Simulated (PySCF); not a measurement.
# C₃H₇AlFN: core binding energies at several levels of theory, part 3 of 4

PySCF 2.14.0. Atoms count from 0. The steps go on from the part before.

**7. Core-electron binding energies: HF, X2C**

The job: settings as JSON, then the geometry in Å.

```
{"job": {"kind": "xps", "xc": "HF"}, "charge": 0, "multiplicity": 1}
C      2.968251     0.115840    -0.123280
C      1.566067    -0.153498    -0.346743
N      0.451118    -0.376283    -0.531228
Al    -1.514131    -0.813753    -0.848907
C     -2.364132     0.691843     0.164571
F     -3.750740     0.548185     0.043420
H      3.434183     0.456318    -1.059235
H      3.470153    -0.801121     0.218053
H      3.081769     0.895802     0.643288
H     -1.570071    -2.264371    -0.170737
H     -1.554215    -0.711828    -2.447332
H     -2.118490     0.700115     1.244697
H     -2.093785     1.695659    -0.217766
```

Level: delta-SCF UKS HF, pcX-2 on the ionised atom, pcseg-1 elsewhere, spin-free X2C.

Standard output:

```text
ground state, core basis on atom 0 (C), 154 functions
  cycle   1  E = -513.81766338  |g| = 6.55e-01
  cycle   2  E = -513.90971825  |g| = 4.41e-01
  cycle   3  E = -513.94738559  |g| = 9.13e-02
  cycle   4  E = -513.94988767  |g| = 4.16e-02
  cycle   5  E = -513.95030533  |g| = 8.43e-03
  cycle   6  E = -513.95032842  |g| = 3.24e-03
  cycle   7  E = -513.95033250  |g| = 7.38e-04
  cycle   8  E = -513.95033276  |g| = 1.51e-04
  E(ground) = -513.95033276 Eh
hole in C 1s of atom 0
  cycle   1  E = -502.60726931  |g| = 1.49e+00
  cycle   2  E = -502.97045779  |g| = 7.11e-01
  cycle   3  E = -503.13186368  |g| = 1.50e-01
  cycle   4  E = -503.13919870  |g| = 7.54e-02
  cycle   5  E = -503.14167395  |g| = 1.61e-02
  cycle   6  E = -503.14208478  |g| = 9.35e-03
  cycle   7  E = -503.14229959  |g| = 3.87e-03
  cycle   8  E = -503.14234304  |g| = 2.64e-03
  cycle   9  E = -503.14236399  |g| = 2.49e-03
  cycle  10  E = -503.14238350  |g| = 2.41e-03
  cycle  11  E = -503.14247876  |g| = 2.03e-03
  cycle  12  E = -503.14264631  |g| = 8.67e-04
  cycle  13  E = -503.14265580  |g| = 2.81e-04
  E(ion) = -503.14265580 Eh   <S^2> = 0.8202   hole on atom = 1.000   binding energy = 294.092 eV
ground state, core basis on atom 1 (C), 154 functions
  cycle   1  E = -513.95760577  |g| = 3.19e-02
  cycle   2  E = -513.95773031  |g| = 5.87e-03
  cycle   3  E = -513.95773624  |g| = 4.11e-03
  cycle   4  E = -513.95773958  |g| = 6.98e-04
  cycle   5  E = -513.95773973  |g| = 2.26e-04
  E(ground) = -513.95773973 Eh
hole in C 1s of atom 1
  cycle   1  E = -502.57924510  |g| = 1.48e+00
  cycle   2  E = -502.63289963  |g| = 1.11e+00
  cycle   3  E = -503.08213433  |g| = 2.71e-01
  cycle   4  E = -503.11335108  |g| = 7.65e-02
  cycle   5  E = -503.11707947  |g| = 3.30e-02
  cycle   6  E = -503.11954607  |g| = 3.05e-02
  cycle   7  E = -503.12186704  |g| = 2.96e-02
  cycle   8  E = -503.12432984  |g| = 2.92e-02
  cycle   9  E = -503.13655715  |g| = 1.90e-02
  cycle  10  E = -503.13669933  |g| = 8.46e-03
  cycle  11  E = -503.13709925  |g| = 2.53e-03
  cycle  12  E = -503.13711543  |g| = 1.38e-03
  cycle  13  E = -503.13712297  |g| = 7.19e-04
  cycle  14  E = -503.13712521  |g| = 1.51e-04
  E(ion) = -503.13712521 Eh   <S^2> = 1.3826   hole on atom = 1.000   binding energy = 294.444 eV
ground state, core basis on atom 2 (N), 154 functions
  cycle   1  E = -513.96601760  |g| = 3.40e-02
  cycle   2  E = -513.96612160  |g| = 1.66e-02
  cycle   3  E = -513.96616844  |g| = 7.28e-03
  cycle   4  E = -513.96617924  |g| = 3.60e-04
  E(ground) = -513.96617924 Eh
hole in N 1s of atom 2
  cycle   1  E = -498.30534693  |g| = 1.83e+00
  cycle   2  E = -498.60593451  |g| = 1.17e+00
  cycle   3  E = -498.98618858  |g| = 1.97e-01
  cycle   4  E = -499.00060567  |g| = 4.97e-02
  cycle   5  E = -499.00223874  |g| = 2.39e-02
  cycle   6  E = -499.00374711  |g| = 1.73e-02
  cycle   7  E = -499.00512591  |g| = 1.14e-02
  cycle   8  E = -499.00571453  |g| = 5.65e-03
  cycle   9  E = -499.00579775  |g| = 1.38e-03
  cycle  10  E = -499.00580084  |g| = 6.37e-04
  cycle  11  E = -499.00580169  |g| = 2.83e-04
  E(ion) = -499.00580169 Eh   <S^2> = 0.8921   hole on atom = 1.000   binding energy = 407.093 eV
ground state, core basis on atom 3 (Al), 165 functions
  cycle   1  E = -513.99644606  |g| = 6.71e-02
  cycle   2  E = -513.99669382  |g| = 1.74e-02
  cycle   3  E = -513.99672514  |g| = 1.28e-02
  cycle   4  E = -513.99675911  |g| = 9.40e-04
  cycle   5  E = -513.99675947  |g| = 2.75e-04
  E(ground) = -513.99675947 Eh
hole in Al 1s of atom 3
  cycle   1  E = -455.45933963  |g| = 3.96e+00
  cycle   2  E = -456.37195289  |g| = 9.54e-01
  cycle   3  E = -456.44837678  |g| = 9.37e-02
  cycle   4  E = -456.44992194  |g| = 6.15e-02
  cycle   5  E = -456.45147095  |g| = 6.53e-03
  cycle   6  E = -456.45150652  |g| = 2.62e-03
  cycle   7  E = -456.45151605  |g| = 1.46e-03
  cycle   8  E = -456.45152125  |g| = 7.92e-04
  cycle   9  E = -456.45152304  |g| = 3.66e-04
  E(ion) = -456.45152304 Eh   <S^2> = 0.7542   hole on atom = 1.000   binding energy = 1565.886 eV
hole in Al 2p of atom 3
  cycle   1  E = -510.84970324  |g| = 1.06e+00
  cycle   2  E = -511.09968653  |g| = 3.36e-01
  cycle   3  E = -511.11678893  |g| = 6.65e-02
  cycle   4  E = -511.11818784  |g| = 3.48e-02
  cycle   5  E = -511.11871974  |g| = 4.53e-03
  cycle   6  E = -511.11874595  |g| = 2.20e-03
  cycle   7  E = -511.11875370  |g| = 1.27e-03
  cycle   8  E = -511.11875751  |g| = 7.79e-04
  cycle   9  E = -511.11875929  |g| = 5.62e-04
  cycle  10  E = -511.11876067  |g| = 4.34e-04
  E(ion) = -511.11876067 Eh   <S^2> = 0.7536   hole on atom = 1.003   binding energy = 78.314 eV
  2p3/2 = 78.132 eV   2p1/2 = 78.534 eV
ground state, core basis on atom 4 (C), 154 functions
  cycle   1  E = -513.95502996  |g| = 3.22e-02
  cycle   2  E = -513.95519263  |g| = 6.41e-03
  cycle   3  E = -513.95520381  |g| = 3.67e-03
  cycle   4  E = -513.95520683  |g| = 8.89e-04
  cycle   5  E = -513.95520717  |g| = 4.38e-04
  E(ground) = -513.95520717 Eh
hole in C 1s of atom 4
  cycle   1  E = -502.71291003  |g| = 1.48e+00
  cycle   2  E = -503.05960757  |g| = 8.00e-01
  cycle   3  E = -503.25712591  |g| = 1.51e-01
  cycle   4  E = -503.26482087  |g| = 4.95e-02
  cycle   5  E = -503.26594757  |g| = 1.80e-02
  cycle   6  E = -503.26650178  |g| = 1.24e-02
  cycle   7  E = -503.26681574  |g| = 8.26e-03
  cycle   8  E = -503.26698905  |g| = 3.74e-03
  cycle   9  E = -503.26703386  |g| = 1.95e-03
  cycle  10  E = -503.26704561  |g| = 8.77e-04
  cycle  11  E = -503.26704795  |g| = 2.85e-04
  E(ion) = -503.26704795 Eh   <S^2> = 0.7993   hole on atom = 1.000   binding energy = 290.840 eV
ground state, core basis on atom 5 (F), 154 functions
  cycle   1  E = -514.00533847  |g| = 3.88e-02
  cycle   2  E = -514.00545106  |g| = 8.64e-03
  cycle   3  E = -514.00546212  |g| = 4.68e-03
  cycle   4  E = -514.00546556  |g| = 6.44e-04
  cycle   5  E = -514.00546579  |g| = 2.19e-04
  E(ground) = -514.00546579 Eh
hole in F 1s of atom 5
  cycle   1  E = -487.75230605  |g| = 2.56e+00
  cycle   2  E = -488.42163280  |g| = 1.18e+00
  cycle   3  E = -488.64622181  |g| = 8.31e-02
  cycle   4  E = -488.64812579  |g| = 1.85e-02
  cycle   5  E = -488.64836549  |g| = 8.70e-03
  cycle   6  E = -488.64842393  |g| = 3.20e-03
  cycle   7  E = -488.64843243  |g| = 1.69e-03
  cycle   8  E = -488.64843503  |g| = 7.42e-04
  cycle   9  E = -488.64843629  |g| = 3.37e-04
  E(ion) = -488.64843629 Eh   <S^2> = 0.7622   hole on atom = 1.000   binding energy = 690.000 eV
```

Run time: 32 s. Hardware: 1 thread of Arm Neoverse V1, shared host; peak memory 0.63 GiB.

The holes in one table. −ε is the ground-state orbital energy:

```
       hole  stands for                       environment  ΔSCF (eV; 2p as the shell's mean)  −ε (eV)   ⟨S²⟩
  C1s on C0          C0      methyl carbon α to a nitrile                             294.09    308.7  0.820
  C1s on C1          C1             nitrilium-type carbon                  294.44 (doubtful)    309.6  1.383
  N1s on N2          N2  donor nitrogen of a Lewis adduct                  407.09 (doubtful)    426.2  0.892
Al1s on Al3         Al3     aluminium bonded to C, N, 2 H                            1565.89   1592.9  0.754
Al2p on Al3         Al3     aluminium bonded to C, N, 2 H                              78.27     85.6  0.754
  C1s on C4          C4        sp3 CH2 bonded to Al and F                             290.84    305.9  0.799
  F1s on F5          F5         fluorine on an sp3 carbon                             690.00    714.4  0.762
```

Doubtful: the ion did not converge, its hole moved, or its ⟨S²⟩ is well above 0.75.

With the spin-orbit splitting: Al3 2p3/2 78.13, 2p1/2 78.53 eV. The table gives each 2p level as the mean over the whole 2p shell (two parts 2p3/2, one part 2p1/2), which differs a little from the single hole in the log.

**8. X-ray photoelectron lines: SCAN, X2C**

The job, as its differences from that of step 7:

```diff
@@ -1,2 +1,2 @@
-{"job": {"kind": "xps", "xc": "HF"}, "charge": 0, "multiplicity": 1}
+{"job": {"kind": "xps", "basis": "pcX-1"}, "charge": 0, "multiplicity": 1}
 C      2.968251     0.115840    -0.123280
```

With the program's defaults for keys left out, this is: delta-SCF UKS SCAN, pcX-1 on the ionised atom, pcseg-1 elsewhere, spin-free X2C.

Standard output:

```text
ground state, core basis on atom 0 (C), 133 functions
  cycle   1  E = -515.81506769  |g| = 5.62e-01
  cycle   2  E = -515.59650031  |g| = 1.15e+00
  cycle   3  E = -515.87562556  |g| = 2.54e-01
  cycle   4  E = -515.88892227  |g| = 1.01e-01
  cycle   5  E = -515.89097584  |g| = 2.75e-02
  cycle   6  E = -515.89112914  |g| = 7.48e-03
  cycle   7  E = -515.89114045  |g| = 2.28e-03
  cycle   8  E = -515.89114051  |g| = 7.19e-04
  cycle   9  E = -515.89114059  |g| = 1.27e-04
  E(ground) = -515.92739708 Eh
hole in C 1s of atom 0
  cycle   1  E = -504.54670084  |g| = 1.50e+00
  cycle   2  E = -487.30598375  |g| = 4.45e+00
  cycle   3  E = -504.62364862  |g| = 9.78e-01
  cycle   4  E = -504.84273290  |g| = 7.79e-01
  cycle   5  E = -504.19382154  |g| = 1.04e+00
  cycle   6  E = -505.08774297  |g| = 1.15e-01
  cycle   7  E = -505.09051292  |g| = 8.91e-02
  cycle   8  E = -505.09635586  |g| = 3.11e-02
  cycle   9  E = -505.09684656  |g| = 7.65e-03
  cycle  10  E = -505.09689030  |g| = 3.66e-03
  cycle  11  E = -505.09690515  |g| = 2.37e-03
  cycle  12  E = -505.09691574  |g| = 1.41e-03
  cycle  13  E = -505.09692230  |g| = 6.95e-04
  cycle  14  E = -505.09692401  |g| = 3.51e-04
  E(ion) = -505.13287615 Eh   <S^2> = 0.7726   hole on atom = 1.000   binding energy = 293.734 eV
ground state, core basis on atom 1 (C), 133 functions
  cycle   1  E = -515.89028880  |g| = 5.05e-02
  cycle   2  E = -515.88915171  |g| = 8.72e-02
  cycle   3  E = -515.89061884  |g| = 3.10e-02
  cycle   4  E = -515.89084179  |g| = 4.37e-03
  cycle   5  E = -515.89084608  |g| = 7.27e-04
  cycle   6  E = -515.89084731  |g| = 3.04e-04
  E(ground) = -515.92857448 Eh
hole in C 1s of atom 1
  cycle   1  E = -504.52550409  |g| = 1.50e+00
  cycle   2  E = -494.67443424  |g| = 3.52e+00
  cycle   3  E = -504.41496360  |g| = 1.18e+00
  cycle   4  E = -504.76937213  |g| = 8.35e-01
  cycle   5  E = -504.49450886  |g| = 9.33e-01
  cycle   6  E = -505.06292222  |g| = 2.60e-01
  cycle   7  E = -504.60872421  |g| = 8.23e-01
  cycle   8  E = -504.93493086  |g| = 4.73e-01
  cycle   9  E = -505.06533529  |g| = 2.30e-01
  cycle  10  E = -505.09599667  |g| = 1.24e-01
  cycle  11  E = -505.10648249  |g| = 4.77e-02
  cycle  12  E = -505.10830257  |g| = 2.08e-02
  cycle  13  E = -505.10842502  |g| = 1.38e-02
  cycle  14  E = -505.10859208  |g| = 3.02e-03
  cycle  15  E = -505.10859221  |g| = 4.50e-03
  cycle  16  E = -505.10861023  |g| = 6.69e-04
  cycle  17  E = -505.10860971  |g| = 1.03e-03
  cycle  18  E = -505.10861168  |g| = 2.86e-04
  E(ion) = -505.14509734 Eh   <S^2> = 1.0883   hole on atom = 1.000   binding energy = 293.433 eV
ground state, core basis on atom 2 (N), 133 functions
  cycle   1  E = -515.89451860  |g| = 7.61e-02
  cycle   2  E = -515.88619079  |g| = 2.08e-01
  cycle   3  E = -515.89561236  |g| = 1.06e-02
  cycle   4  E = -515.89563671  |g| = 4.91e-03
  cycle   5  E = -515.89564242  |g| = 1.12e-03
  cycle   6  E = -515.89564257  |g| = 3.74e-04
  E(ground) = -515.93004004 Eh
hole in N 1s of atom 2
  cycle   1  E = -500.23239969  |g| = 1.85e+00
  cycle   2  E = -493.95927146  |g| = 3.20e+00
  cycle   3  E = -499.88247990  |g| = 1.50e+00
  cycle   4  E = -500.84708593  |g| = 4.36e-01
  cycle   5  E = -499.71022146  |g| = 1.18e+00
  cycle   6  E = -500.89090191  |g| = 3.03e-01
  cycle   7  E = -500.20524811  |g| = 9.64e-01
  cycle   8  E = -500.24083094  |g| = 9.36e-01
  cycle   9  E = -500.49915918  |g| = 7.62e-01
  cycle  10  E = -500.73951467  |g| = 4.86e-01
  cycle  11  E = -500.90410579  |g| = 2.22e-01
  cycle  12  E = -500.93927976  |g| = 1.02e-01
  cycle  13  E = -500.94783574  |g| = 1.50e-02
  cycle  14  E = -500.94744302  |g| = 2.63e-02
  cycle  15  E = -500.94786839  |g| = 1.54e-02
  cycle  16  E = -500.94799549  |g| = 9.38e-03
  cycle  17  E = -500.94807401  |g| = 1.35e-03
  cycle  18  E = -500.94807482  |g| = 9.06e-04
  cycle  19  E = -500.94807507  |g| = 4.18e-04
  E(ion) = -500.98257215 Eh   <S^2> = 1.0167   hole on atom = 1.000   binding energy = 406.741 eV
ground state, core basis on atom 3 (Al), 145 functions
  cycle   1  E = -515.96748228  |g| = 1.58e-01
  cycle   2  E = -515.96500892  |g| = 1.19e-01
  cycle   3  E = -515.96236880  |g| = 1.56e-01
  cycle   4  E = -515.96798067  |g| = 1.25e-02
  cycle   5  E = -515.96799909  |g| = 3.82e-03
  cycle   6  E = -515.96800154  |g| = 5.90e-04
  cycle   7  E = -515.96800215  |g| = 2.11e-04
  E(ground) = -515.96736410 Eh
hole in Al 1s of atom 3
  cycle   1  E = -457.43176063  |g| = 3.97e+00
  cycle   2  E = -457.83906028  |g| = 1.86e+00
  cycle   3  E = -458.12372496  |g| = 8.00e-01
  cycle   4  E = -458.25977112  |g| = 6.16e-01
  cycle   5  E = -458.42710264  |g| = 1.21e-01
  cycle   6  E = -458.43356948  |g| = 4.32e-02
  cycle   7  E = -458.43412675  |g| = 1.72e-02
  cycle   8  E = -458.43424229  |g| = 5.12e-03
  cycle   9  E = -458.43425561  |g| = 1.25e-03
  cycle  10  E = -458.43425729  |g| = 4.10e-04
  E(ion) = -458.43900800 Eh   <S^2> = 0.7522   hole on atom = 1.000   binding energy = 1565.426 eV
hole in Al 2p of atom 3
  cycle   1  E = -512.76569411  |g| = 1.07e+00
  cycle   2  E = -512.78501844  |g| = 8.67e-01
  cycle   3  E = -512.93991150  |g| = 4.78e-01
  cycle   4  E = -513.03483531  |g| = 1.40e-01
  cycle   5  E = -513.04248505  |g| = 5.68e-02
  cycle   6  E = -513.04360790  |g| = 2.06e-02
  cycle   7  E = -513.04376007  |g| = 5.89e-03
  cycle   8  E = -513.04377264  |g| = 2.20e-03
  cycle   9  E = -513.04377620  |g| = 3.65e-04
  E(ion) = -513.05056184 Eh   <S^2> = 0.7509   hole on atom = 1.003   binding energy = 79.370 eV
  2p3/2 = 78.957 eV   2p1/2 = 79.487 eV
ground state, core basis on atom 4 (C), 133 functions
  cycle   1  E = -515.89045936  |g| = 3.62e-02
  cycle   2  E = -515.89019262  |g| = 4.74e-02
  cycle   3  E = -515.89071926  |g| = 1.32e-02
  cycle   4  E = -515.89073612  |g| = 9.50e-03
  cycle   5  E = -515.89075600  |g| = 2.48e-03
  cycle   6  E = -515.89075911  |g| = 5.27e-04
  cycle   7  E = -515.89075722  |g| = 7.08e-05
  E(ground) = -515.92662588 Eh
hole in C 1s of atom 4
  cycle   1  E = -504.63902087  |g| = 1.49e+00
  cycle   2  E = -502.03539402  |g| = 2.33e+00
  cycle   3  E = -504.86046935  |g| = 8.84e-01
  cycle   4  E = -505.11462057  |g| = 4.66e-01
  cycle   5  E = -505.19160315  |g| = 1.45e-01
  cycle   6  E = -505.19263315  |g| = 1.22e-01
  cycle   7  E = -505.19929826  |g| = 1.30e-02
  cycle   8  E = -505.19940004  |g| = 3.36e-03
  cycle   9  E = -505.19941221  |g| = 1.64e-03
  cycle  10  E = -505.19941638  |g| = 7.44e-04
  cycle  11  E = -505.19941678  |g| = 2.76e-04
  E(ion) = -505.23592247 Eh   <S^2> = 0.7727   hole on atom = 1.000   binding energy = 290.909 eV
ground state, core basis on atom 5 (F), 133 functions
  cycle   1  E = -515.88612239  |g| = 4.82e-02
  cycle   2  E = -515.88573298  |g| = 5.24e-02
  cycle   3  E = -515.88646618  |g| = 1.20e-02
  cycle   4  E = -515.88648441  |g| = 9.64e-03
  cycle   5  E = -515.88650090  |g| = 2.74e-03
  cycle   6  E = -515.88650335  |g| = 3.97e-04
  E(ground) = -515.92479771 Eh
hole in F 1s of atom 5
  cycle   1  E = -489.61033354  |g| = 2.57e+00
  cycle   2  E = -488.14436897  |g| = 2.42e+00
  cycle   3  E = -489.85954008  |g| = 9.54e-01
  cycle   4  E = -490.44689665  |g| = 3.09e-01
  cycle   5  E = -490.47787707  |g| = 9.99e-02
  cycle   6  E = -490.48178705  |g| = 1.59e-02
  cycle   7  E = -490.48181053  |g| = 1.48e-02
  cycle   8  E = -490.48190074  |g| = 5.07e-03
  cycle   9  E = -490.48191322  |g| = 8.23e-04
  cycle  10  E = -490.48191358  |g| = 2.99e-04
  E(ion) = -490.52554478 Eh   <S^2> = 0.7568   hole on atom = 1.000   binding energy = 691.149 eV
```

It took 34 s on 1 thread of Arm Neoverse V1, shared host; peak memory 0.54 GiB.

Binding energies by hole, beside the orbital energy of the ground state; the difference holds orbital relaxation and, for a density functional, its self-interaction error:

```csv
hole,stands for,environment,ΔSCF (eV; 2p as the shell's mean),−ε (eV),⟨S²⟩
C1s on C0,C0,methyl carbon α to a nitrile,293.73,276.3,0.773
C1s on C1,C1,nitrilium-type carbon,293.43 (doubtful),276.9,1.088
N1s on N2,N2,donor nitrogen of a Lewis adduct,406.74 (doubtful),388.0,1.017
Al1s on Al3,Al3,"aluminium bonded to C, N, 2 H",1565.43,1516.8,0.752
Al2p on Al3,Al3,"aluminium bonded to C, N, 2 H",79.13,69.4,0.751
C1s on C4,C4,sp3 CH2 bonded to Al and F,290.91,273.8,0.773
F1s on F5,F5,fluorine on an sp3 carbon,691.15,664.5,0.757
```

Doubtful: the ion did not converge, its hole moved, or its ⟨S²⟩ is well above 0.75.

With the spin-orbit splitting: Al3 2p3/2 78.96, 2p1/2 79.49 eV. The table gives each 2p level as the mean over the whole 2p shell (two parts 2p3/2, one part 2p1/2), which differs a little from the single hole in the log.

[end of part 3 of 4]
